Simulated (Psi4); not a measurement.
# GeH3 (SMILES [GeH3]): UBHLYP/def2-TZVPP

What is the vertical doublet–quartet gap of GeH3 at UBHLYP/def2-TZVPP? 

The calculation is run with Psi4 1.11.

3 further runs of the same task are left out: 1 that didn't finish, 2 set aside as unsound or not needed. Runs told in other sessions of the task aren't counted.

### 1 The system as given

GeH3: 4 atoms, total charge 0, spin state doublet. SMILES: `[GeH3]`. The shape is that of a PBE0-D4/def2-TZVP optimisation.

Bond lengths: Ge1–H2 1.539 Å, Ge1–H3 1.539 Å, Ge1–H4 1.539 Å. Angles: H2–Ge1–H3 111.1°, H2–Ge1–H4 111.1°, H3–Ge1–H4 111.1°.

### 2 Energy and forces at UBHLYP/def2-TZVPP

input.in reads:

```
memory 2.2 GB

molecule system {
  0 2
  Ge
  H 1 1.539089
  H 1 1.539135 2 111.11836
  H 1 1.539106 2 111.11762 3 124.27885
  symmetry c1
}

set globals {
  basis def2-TZVPP
  reference uks
  puream true
  e_convergence 1e-09
  d_convergence 1e-08
  scf_type pk
  dft_radial_points 99
  dft_spherical_points 590
  maxiter 100
}

result, w = gradient("bhhlyp", return_wfn=True)
oeprop(w, "LOWDIN_CHARGES", "QUADRUPOLE", "MAYER_INDICES", title="BHHLYP")
```

On the command line:

```bash
$ psi4 input.in input.out -n 1
```

input.out:

```text
[...]
  Running in c1 symmetry.
[...]
  Nuclear repulsion =   33.632093081797727
[...]
  Multiplicity = 2
[...]
  Nalpha       = 18
  Nbeta        = 17
[...]
    Number of basis functions: 90
[...]
   @UKS iter   1: -2077.21897946371973   -2.12184e+00   3.31846e-02 ADIIS/DIIS
[...]
   @UKS iter  12: -2078.72564103650757   -2.72848e-12   1.08752e-09 DIIS
[...]
   @S^2 Observed:                7.518719595E-01
[...]
    Orbital Energies [Eh]
    ---------------------
    Alpha Occupied:
       1A   -401.224772     2A    -50.680855     3A    -45.038830
       4A    -45.035954     5A    -45.035954     6A     -6.590651
       7A     -4.691816     8A     -4.685344     9A     -4.685344
      10A     -1.378970    11A     -1.378289    12A     -1.378289
      13A     -1.374233    14A     -1.374233    15A     -0.632302
      16A     -0.407912    17A     -0.407909    18A     -0.263096
    Alpha Virtual:
      19A      0.062997    20A      0.081274    21A      0.081276
      22A      0.181443    23A      0.209646    24A      0.209646
      25A      0.227816    26A      0.227816    27A      0.329902
[...]
  @UKS Final Energy: -2078.72564103650757
   => Energetics <=
    Nuclear Repulsion Energy =             33.6320930817977271
    One-Electron Energy =               -2963.6322247345069627
    Two-Electron Energy =                 892.1752780329489951
    DFT Exchange-Correlation Energy =     -40.9007874167474199
    Empirical Dispersion Energy =           0.0000000000000000
    VV10 Nonlocal Energy =                  0.0000000000000000
    Total Energy =                      -2078.7256410365075681
  UHF NO Occupations:
  HONO-2 :   16  A 1.9999114
  HONO-1 :   17  A 1.9992779
[...]
  -Total Gradient:
     Atom            X                  Y                   Z
    ------   -----------------  -----------------  -----------------
       1       -0.001171025615    -0.000627098999    -0.000416225656
       2       -0.000304087027    -0.000161357736     0.002588322862
       3       -0.000304803039     0.002370571493    -0.001088045058
       4        0.001779952238    -0.001582126042    -0.001084016298
[...]
 Multipole Moments:
 ------------------------------------------------------------------------------------
     Multipole            Electronic (a.u.)      Nuclear  (a.u.)        Total (a.u.)
 ------------------------------------------------------------------------------------
 L = 1.  Multiply by 2.5417464519 to convert [e a0] to [Debye]
 Dipole X            :         -1.2432533            1.2141436           -0.0291098
 Dipole Y            :         -0.6572075            0.6418070           -0.0154005
 Dipole Z            :         -0.4506379            0.4400998           -0.0105381
 Magnitude           :                                                    0.0345775
 L = 2.  Multiply by 1.3450342976 to convert [e a0^2] to [Debye ang]
 Quadrupole XX       :        -20.1045009            4.9246455          -15.1798553
 Quadrupole XY       :          3.4267119           -3.4795220           -0.0528102
[...]
```

It took 21 s on 1 thread of AMD EPYC 7R32 (Zen 2), shared host; peak memory 0.89 GiB.

### 3 The quartet: the energy at UBHLYP/def2-TZVPP

input.inp reads:

```
memory 2200 mb

molecule m {
  0 4
  Ge
  H 1 1.539089
  H 1 1.539135 2 111.11836
  H 1 1.539106 2 111.11762 3 124.27885
  symmetry c1
}

set basis def2-TZVPP
set reference uks
set puream true
set e_convergence 1e-09
set d_convergence 1e-08
set scf_type pk
set dft_radial_points 99
set dft_spherical_points 590
set maxiter 100

E, wfn = energy("bhhlyp", return_wfn=True)
```

On the command line:

```bash
$ psi4 input.inp input.out -n 1
```

input.out:

```text
[...]
  Running in c1 symmetry.
[...]
  Nuclear repulsion =   33.632093081797727
[...]
  Multiplicity = 4
[...]
  Nalpha       = 19
  Nbeta        = 16
[...]
    Number of basis functions: 90
[...]
   @UKS iter   1: -2077.01006003611838   -1.91292e+00   3.26777e-02 ADIIS/DIIS
[...]
   @UKS iter  24: -2078.42140862181895   -6.45741e-11   8.66377e-09 DIIS
[...]
   @S^2 Observed:                3.757604786E+00
[...]
    Orbital Energies [Eh]
    ---------------------
    Alpha Occupied:
       1A   -401.248754     2A    -50.706450     3A    -45.064082
       4A    -45.061940     5A    -45.060010     6A     -6.618149
       7A     -4.719709     8A     -4.713123     9A     -4.708377
      10A     -1.411614    11A     -1.405235    12A     -1.404978
      13A     -1.397694    14A     -1.397462    15A     -0.700860
      16A     -0.511724    17A     -0.445524    18A     -0.295651
      19A     -0.099379
    Alpha Virtual:
      20A      0.051661    21A      0.052638    22A      0.154891
      23A      0.186394    24A      0.190305    25A      0.191989
[...]
  @UKS Final Energy: -2078.42140862181895
   => Energetics <=
    Nuclear Repulsion Energy =             33.6320930817977271
    One-Electron Energy =               -2962.4366602209047414
    Two-Electron Energy =                 891.2611979676810279
    DFT Exchange-Correlation Energy =     -40.8780394503932882
    Empirical Dispersion Energy =           0.0000000000000000
    VV10 Nonlocal Energy =                  0.0000000000000000
    Total Energy =                      -2078.4214086218189550
  UHF NO Occupations:
  HONO-2 :   17  A 1.0000000
  HONO-1 :   18  A 1.0000000
[...]
 Multipole Moments:
 ------------------------------------------------------------------------------------
     Multipole            Electronic (a.u.)      Nuclear  (a.u.)        Total (a.u.)
 ------------------------------------------------------------------------------------
 L = 1.  Multiply by 2.5417464519 to convert [e a0] to [Debye]
 Dipole X            :         -1.3134037            1.2141436           -0.0992602
 Dipole Y            :         -0.4832968            0.6418070            0.1585103
 Dipole Z            :         -0.5575762            0.4400998           -0.1174764
 Magnitude           :                                                    0.2208592
[...]
```

Wall time 26 s (1 thread of AMD EPYC 7R32 (Zen 2), shared host); peak memory 0.89 GiB.

### 4 Outcome

Level: UBHLYP/def2-TZVPP.

| quantity | value |
| --- | --- |
| doublet: total energy | -2078.72564 Eh |
| doublet: dipole moment | 0.09 D |
| doublet: HOMO energy (highest over α and β) | -7.16 eV |
| doublet: LUMO energy (lowest over α and β) | -1.92 eV |
| doublet: ⟨S²⟩ | 0.752 |
| doublet: largest force on an atom | 0.135 eV/Å |
| quartet: total energy | -2078.42141 Eh |
| quartet: dipole moment | 0.56 D |
| quartet: HOMO energy (highest over α and β) | -2.70 eV |
| quartet: ⟨S²⟩ | 3.758 |
| vertical energy of the quartet above the doublet | 8.279 eV |

In words: At this shape the quartet lies 8.28 eV (799 kJ/mol) above the doublet.
